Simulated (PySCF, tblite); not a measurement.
# C₆H₁₅GeP: geometry, infrared bands and NMR shifts

What infrared bands and NMR shifts should C₆H₁₅GeP (`[PH2][GeH2][CH2]C1CCCC1`) show?

Computed with tblite 0.8.0 and PySCF 2.14.0, with density-fitted response routines of our own, on a single molecule in the gas phase. Atoms count from 0, in the outputs and in this text.

**1. The molecule as given**

23 atoms, charge 0, multiplicity 1; geometry from: force field or distance geometry start.

Bonds of the start (Å): P0–Ge1 2.28, Ge1–C2 1.94, C2–C3 1.55, C3–C4 1.52, C4–C5 1.52, C5–C6 1.53, C6–C7 1.53, C7–C3 1.54, P0–H8 1.45, P0–H9 1.46, Ge1–H10 1.56, Ge1–H11 1.56, C2–H12 1.10, C2–H13 1.11, C3–H14 1.11, C4–H15 1.11, C4–H16 1.12, C5–H17 1.11, C5–H18 1.11, C6–H19 1.11, C6–H20 1.12, C7–H21 1.11, C7–H22 1.12.

**2. Optimising the geometry with GFN2-xTB**

What the job is given:

```
{"job": {"kind": "relax", "xc": "GFN2-xTB", "basis": "xTB"}, "charge": 0, "multiplicity": 1}
P      3.268700     1.052200    -1.069800
Ge     2.608800    -0.500100     0.461000
C      0.914100    -1.296100    -0.051800
C     -0.190500    -0.216300    -0.215500
C     -1.498700    -0.817000    -0.708100
C     -2.584800     0.148600    -0.256700
C     -2.016800     0.890500     0.956100
C     -0.555500     0.460400     1.113100
H      4.337200     1.567300    -0.234200
H      2.287100     2.038200    -0.613700
H      3.682500    -1.622600     0.550500
H      2.468100     0.166100     1.860900
H      1.048400    -1.808200    -1.016900
H      0.616200    -2.051200     0.699900
H      0.144600     0.559400    -0.930200
H     -1.682800    -1.812100    -0.244800
H     -1.490600    -0.914400    -1.819300
H     -2.803700     0.870800    -1.066100
H     -3.513300    -0.394400     0.010400
H     -2.071700     1.987800     0.804200
H     -2.596200     0.637000     1.880500
H     -0.478100    -0.256800     1.958800
H      0.102200     1.337900     1.319100
```

Command:

```
$ OMP_NUM_THREADS=1 python probes_run.py task.json out
```

One launch serves the whole session: the jobs run in the order shown.

Log:

```text
step      E/eV     max force
  0    -678.70293    1.262
  1    -678.83999    0.806
  2    -678.90177    0.378
  3    -678.91846    0.350
  4    -678.93192    0.361
  5    -678.94087    0.210
  6    -678.94773    0.171
  7    -678.95136    0.133
  8    -678.95395    0.140
  9    -678.95585    0.097
 10    -678.95745    0.080
 11    -678.95916    0.102
 12    -678.96119    0.113
 13    -678.96315    0.109
 14    -678.96464    0.071
 15    -678.96573    0.075
 16    -678.96671    0.068
 17    -678.96765    0.073
 18    -678.96847    0.071
 19    -678.96922    0.067
 20    -678.97010    0.071
 21    -678.97118    0.090
 22    -678.97231    0.086
 23    -678.97323    0.062
 24    -678.97398    0.070
 25    -678.97471    0.071
 26    -678.97549    0.069
 27    -678.97624    0.063
 28    -678.97695    0.066
 29    -678.97776    0.067
 30    -678.97873    0.085
 31    -678.97976    0.088
 32    -678.98067    0.054
 33    -678.98146    0.053
 34    -678.98223    0.081
 35    -678.98301    0.083
 36    -678.98367    0.064
 37    -678.98416    0.050
 38    -678.98451    0.050
 39    -678.98479    0.052
 40    -678.98499    0.037
 41    -678.98512    0.026
 42    -678.98523    0.031
 43    -678.98537    0.037
 44    -678.98556    0.047
 45    -678.98576    0.039
 46    -678.98591    0.027
 47    -678.98600    0.024
 48    -678.98608    0.024
 49    -678.98617    0.030
 50    -678.98629    0.030
 51    -678.98642    0.026
 52    -678.98654    0.020
 53    -678.98664    0.028
 54    -678.98675    0.030
 55    -678.98689    0.028
 56    -678.98706    0.028
 57    -678.98727    0.033
 58    -678.98753    0.039
 59    -678.98784    0.045
 60    -678.98817    0.039
 61    -678.98846    0.035
 62    -678.98866    0.033
 63    -678.98881    0.029
 64    -678.98895    0.029
 65    -678.98911    0.036
 66    -678.98928    0.038
 67    -678.98945    0.033
 68    -678.98961    0.031
 69    -678.98979    0.035
 70    -678.99002    0.044
 71    -678.99033    0.053
 72    -678.99069    0.045
 73    -678.99104    0.044
 74    -678.99137    0.045
 75    -678.99171    0.043
 76    -678.99203    0.050
 77    -678.99231    0.032
 78    -678.99254    0.032
 79    -678.99277    0.035
 80    -678.99301    0.035
 81    -678.99326    0.041
 82    -678.99344    0.026
 83    -678.99361    0.022
 84    -678.99372    0.021
 85    -678.99381    0.023
 86    -678.99390    0.027
 87    -678.99400    0.020
 88    -678.99409    0.020
 89    -678.99417    0.017
 90    -678.99424    0.015
 91    -678.99429    0.013
 92    -678.99433    0.011
 93    -678.99436    0.010
 94    -678.99437    0.008
```

Relaxation path: (not every step is listed)

| step | energy from step 0 (eV) | largest force (eV/Å) |
| --- | --- | --- |
| 0 | 0.0000 | 1.2617 |
| 1 | -0.1371 | 0.8059 |
| 2 | -0.1988 | 0.3778 |
| 3 | -0.2155 | 0.3495 |
| 4 | -0.2290 | 0.3615 |
| 5 | -0.2379 | 0.2102 |
| 6 | -0.2448 | 0.1714 |
| 7 | -0.2484 | 0.1331 |
| 8 | -0.2510 | 0.1397 |
| 16 | -0.2638 | 0.0678 |
| 24 | -0.2710 | 0.0698 |
| 32 | -0.2777 | 0.0540 |
| 40 | -0.2821 | 0.0369 |
| 48 | -0.2831 | 0.0243 |
| 56 | -0.2841 | 0.0277 |
| 64 | -0.2860 | 0.0287 |
| 72 | -0.2878 | 0.0450 |
| 80 | -0.2901 | 0.0354 |
| 88 | -0.2912 | 0.0204 |
| 89 | -0.2912 | 0.0166 |
| 90 | -0.2913 | 0.0152 |
| 91 | -0.2914 | 0.0133 |
| 92 | -0.2914 | 0.0115 |
| 93 | -0.2914 | 0.0100 |
| 94 | -0.2914 | 0.0084 |

Distances of close pairs at the start and the end, largest changes first:

| bond | before (Å) | after (Å) | change (Å) |
| --- | --- | --- | --- |
| P0–H9 | 1.464 | 1.387 | -0.077 |
| P0–H8 | 1.451 | 1.387 | -0.064 |
| Ge1–C2 | 1.941 | 1.985 | +0.044 |
| Ge1–H10 | 1.556 | 1.515 | -0.041 |
| Ge1–H11 | 1.557 | 1.518 | -0.039 |
| C2–C3 | 1.553 | 1.519 | -0.034 |
| C6–H20 | 1.120 | 1.090 | -0.030 |
| P0–Ge1 | 2.278 | 2.305 | +0.027 |

The end geometry stands in the next job.

**3. Harmonic vibrations with GFN2-xTB**

What the job is given:

```
{"job": {"kind": "ir", "xc": "GFN2-xTB", "basis": "xTB"}, "charge": 0, "multiplicity": 1}
P      3.016347     1.283658    -0.985608
Ge     2.629202    -0.481037     0.445283
C      0.904246    -1.334207    -0.042627
C     -0.206809    -0.311813    -0.212929
C     -1.555559    -0.908219    -0.615004
C     -2.534534     0.232002    -0.343661
C     -1.987758     0.934743     0.911516
C     -0.542747     0.437172     1.079047
H      4.199091     1.643707    -0.357096
H      2.275612     2.172223    -0.220533
H      3.747342    -1.495113     0.316232
H      2.652342    -0.108653     1.916687
H      1.047733    -1.871618    -0.983022
H      0.621533    -2.072361     0.709171
H      0.096656     0.413265    -0.980104
H     -1.779953    -1.762515     0.027112
H     -1.576546    -1.241251    -1.651941
H     -2.532840     0.921702    -1.188931
H     -3.554341    -0.122896    -0.202166
H     -2.021635     2.017416     0.792446
H     -2.583205     0.682405     1.788812
H     -0.474865    -0.256586     1.919646
H      0.155935     1.254963     1.265100
```

Log:

```text
mode    cm-1     km/mol
  1      13.2      0.02
  2      42.1      1.14
  3      61.7      0.20
  4      93.1      0.23
  5     106.9     12.34
  6     134.1      0.24
  7     206.3      2.80
  8     268.8      2.85
  9     347.6     30.51
 10     372.0     15.64
 11     418.2      1.83
 12     511.5      2.97
 13     566.2     35.98
 14     605.5    187.88
 15     615.1      4.90
 16     649.2     94.01
 17     704.7     78.90
 18     735.3     49.37
 19     776.5     81.45
 20     808.1     22.38
 21     843.1     11.18
 22     854.2    251.11
 23     908.1      1.40
 24     961.3      1.59
 25     984.7     11.60
 26    1006.3      6.26
 27    1019.4      2.89
 28    1073.4      6.54
 29    1103.8      1.11
 30    1118.8      4.73
 31    1128.7      9.58
 32    1137.4      4.10
 33    1182.7      2.96
 34    1189.2      0.71
 35    1209.6      2.25
 36    1222.6      0.48
 37    1240.5      2.27
 38    1281.7      0.21
 39    1294.6      0.80
 40    1309.7      0.95
 41    1320.3      0.25
 42    1326.3      2.21
 43    1352.8      1.92
 44    1458.7      0.15
 45    1480.4      0.10
 46    1490.9      0.04
 47    1495.0      0.08
 48    1512.1      0.46
 49    1842.0    306.39
 50    1919.5    517.42
 51    2269.0     90.94
 52    2334.8    167.11
 53    2886.2     54.75
 54    2944.7     43.95
 55    2956.6     28.50
 56    2964.2     20.37
 57    2971.5     29.08
 58    2975.8     44.21
 59    2980.6      8.95
 60    2996.9    106.88
 61    3003.5     41.38
 62    3006.3     88.09
 63    3011.9     62.56
```

The strongest bands and the atoms that carry them (share of the mass-weighted mode):

| cm⁻¹ | km/mol | atoms |
| --- | --- | --- |
| 606 | 187.9 | H10 32 %, H11 25 %, C2 11 %, H8 10 % |
| 649 | 94.0 | C2 48 % |
| 854 | 251.1 | H10 48 %, H11 46 % |
| 1842 | 306.4 | H11 71 %, H10 28 % |
| 1920 | 517.4 | H10 71 %, H11 27 % |
| 2269 | 90.9 | H9 52 %, H8 45 % |
| 2335 | 167.1 | H8 52 %, H9 45 % |
| 2997 | 106.9 | H20 35 %, H17 31 % |

**4. Shielding tensors: PBE0/pcSseg-1**

Same as in step 3 but for these lines:

```diff
@@ -1,2 +1,2 @@
-{"job": {"kind": "ir", "xc": "GFN2-xTB", "basis": "xTB"}, "charge": 0, "multiplicity": 1}
+{"job": {"kind": "nmr", "xc": "PBE0", "basis": "pcSseg-1"}, "charge": 0, "multiplicity": 1}
 P      3.016347     1.283658    -0.985608
```

Level: GIAO PBE0/pcSseg-1 NMR shielding, non-relativistic, gas phase.

Log:

```text
coarse grid: 81992 points
cycle   1  E = -2654.9928244944  dE =  4.690e-02  |g| = 9.294e-01  |ddm| = 4.286e+00
cycle   2  E = -2654.9502302177  dE =  4.259e-02  |g| = 9.868e-01  |ddm| = 1.177e+00
cycle   3  E = -2655.0773714766  dE = -1.271e-01  |g| = 1.055e-01  |ddm| = 7.831e-01
cycle   4  E = -2655.0796645244  dE = -2.293e-03  |g| = 3.476e-02  |ddm| = 1.428e-01
cycle   5  E = -2655.0799399297  dE = -2.754e-04  |g| = 6.918e-03  |ddm| = 3.961e-02
cycle   6  E = -2655.0799505279  dE = -1.060e-05  |g| = 1.622e-03  |ddm| = 9.073e-03
cycle   7  E = -2655.0799512995  dE = -7.716e-07  |g| = 4.443e-04  |ddm| = 2.761e-03
final grid: 172792 points
cycle   8  E = -2655.0801470146  dE = -1.745e-07  |g| = 5.535e-04  |ddm| = 3.511e-03
cycle   9  E = -2655.0801469498  dE =  6.479e-08  |g| = 7.529e-04  |ddm| = 1.353e-03
cycle  10  E = -2655.0801470952  dE = -1.453e-07  |g| = 2.944e-05  |ddm| = 7.601e-04
cycle  11  E = -2655.0801470953  dE = -1.792e-10  |g| = 1.294e-05  |ddm| = 4.282e-05
converged SCF energy = -2655.0801470953

GIAO shielding tensors (ppm)
atom      isotropic    diamagn.    paramagn.     s11        s22        s33       span
  0 P      634.741     966.621    -331.879    576.585    614.858    712.780    136.195
  1 Ge    1496.238    2756.653   -1260.415   1387.967   1487.601   1613.146    225.179
  2 C      164.223     248.411     -84.188    149.265    163.708    179.695     30.430
  3 C      144.632     248.619    -103.988    120.158    147.187    166.550     46.392
  4 C      145.139     247.610    -102.471    117.901    146.559    170.957     53.056
  5 C      157.844     248.657     -90.813    128.950    169.197    175.386     46.436
  6 C      160.921     247.613     -86.692    129.383    175.159    178.220     48.837
  7 C      150.672     249.901     -99.229    123.781    154.190    174.044     50.263
  8 H       30.643      28.733       1.909     24.591     26.760     40.577     15.987
  9 H       30.592      30.005       0.587     24.019     29.524     38.232     14.213
 10 H       27.615      29.201      -1.586     20.611     22.183     40.052     19.441
 11 H       27.151      30.152      -3.001     20.767     22.481     38.205     17.438
 12 H       30.283      31.316      -1.033     24.189     29.893     36.767     12.578
 13 H       31.025      32.128      -1.103     25.805     30.395     36.875     11.069
 14 H       30.211      34.834      -4.623     24.972     30.555     35.105     10.133
 15 H       30.679      32.162      -1.483     25.874     30.234     35.929     10.055
 16 H       29.923      31.130      -1.207     25.285     28.250     36.233     10.948
 17 H       30.072      30.501      -0.429     25.580     27.572     37.064     11.484
 18 H       29.921      28.948       0.973     24.871     27.105     37.788     12.917
 19 H       29.961      30.063      -0.101     24.733     28.068     37.083     12.349
 20 H       29.944      29.824       0.120     24.444     27.881     37.508     13.064
 21 H       30.739      33.552      -2.813     24.978     32.040     35.199     10.221
 22 H       29.893      33.334      -3.441     23.743     31.540     34.396     10.653
```

Run time: 1.8 min. Hardware: 1 thread of Arm Neoverse N1, shared host; peak memory 1.1 GiB.

The references, computed at this level on geometries of the same kind, shield at (ppm): 1H TMS 31.72, 13C TMS 186.9, 31P H3PO4 318.4, 73Ge GeMe4 1331. Their shielding less the atom's gives the shift. The references are single molecules in the gas phase, so shifts against H2O, NH3, PH3, H3PO4 or CFCl3 are not on the usual liquid scales and can be off by tens of ppm. Atoms listed in one row are averaged.

| atoms | environment | σ (ppm) | δ (ppm) |
| --- | --- | --- | --- |
| C3 | sp3 CH in a ring | 144.6 | 42.3 |
| C4, C7 | sp3 CH2 in a ring | 147.9 | 39.0 |
| C5, C6 | sp3 CH2 in a ring | 159.4 | 27.5 |
| C2 | sp3 CH2 bonded to Ge | 164.2 | 22.7 |
| H10, H11 | hydrogen on a germanium bonded to C, P | 27.38 | 4.33 |
| H16, H22 | hydrogen on an sp3 CH2 in a ring | 29.91 | 1.81 |
| H18, H20 | hydrogen on an sp3 CH2 in a ring | 29.93 | 1.78 |
| H17, H19 | hydrogen on an sp3 CH2 in a ring | 30.02 | 1.70 |
| H14 | hydrogen on an sp3 CH in a ring | 30.21 | 1.51 |
| H8, H9 | hydrogen on a phosphorus bonded to Ge | 30.62 | 1.10 |
| H12, H13 | hydrogen on an sp3 CH2 bonded to Ge | 30.65 | 1.06 |
| H15, H21 | hydrogen on an sp3 CH2 in a ring | 30.71 | 1.01 |
| P0 | phosphorus bonded to Ge, 2 H | 634.7 | -316.4 |
| Ge1 | germanium bonded to C, P, 2 H | 1496 | -165 |

Charges from the same density, by scheme (e):

| atoms | Mulliken | IAO | Hirshfeld | ESP fit |
| --- | --- | --- | --- | --- |
| P0 | -0.09 | -0.09 | -0.02 | -0.36 |
| Ge1 | 0.12 | 0.45 | 0.28 | 0.36 |
| C2 | -0.37 | -0.48 | -0.15 | -0.56 |
| C3 | -0.41 | -0.10 | -0.03 | 0.47 |
| C4, C7 | -0.15 | -0.26 | -0.07 | -0.08 |
| C5, C6 | -0.21 | -0.27 | -0.07 | -0.11 |

Mayer bond orders: P0–Ge1 1.04, Ge1–C2 0.95, C2–C3 1.01, C3–C4 1.00, C4–C5 1.05, C5–C6 1.03, C6–C7 1.04, C7–C3 1.00.

Ring of atoms C3, C4, C5, C6, C7: NICS(0) -5.2, NICS(1) -3.9, NICS(1)zz -3.0 ppm (means of both faces).

**5. Summary of results**

| quantity | value |
| --- | --- |
| strongest single infrared mode (GFN2-xTB) | 1920 cm⁻¹, 517 km/mol |
| zero-point energy (GFN2-xTB) | 118.1 kcal/mol |
| 13C shifts against TMS (PBE0/pcSseg-1, means over atoms taken as alike) | 42.3, 39.0, 27.5, 22.7 ppm |
| 1H shifts against TMS (PBE0/pcSseg-1, means over atoms taken as alike) | 4.33, 1.81, 1.78, 1.70, 1.51, 1.10, 1.06, 1.01 ppm |
| 31P shifts against H3PO4 (PBE0/pcSseg-1) | -316.4 ppm |
| 73Ge shifts against GeMe4 (PBE0/pcSseg-1) | -165 ppm |

Relaxing lowered the energy by 0.291 eV in 94 steps; the close pair that moved most is P0–H9, from 1.464 to 1.387 Å. All 63 modes are real, so the xTB geometry is a minimum. The strongest single mode, at 1920 cm⁻¹, moves mainly H10. Unscaled tight-binding wavenumbers are off by several per cent, some by more. Its intensities can rank the bands wrongly. At PBE0/pcSseg-1: The largest span, 225 ppm, is at Ge1, where the paramagnetic term is -1260 ppm. Spin-orbit coupling is left out, which matters for shieldings and couplings at and beside the heavy atoms.
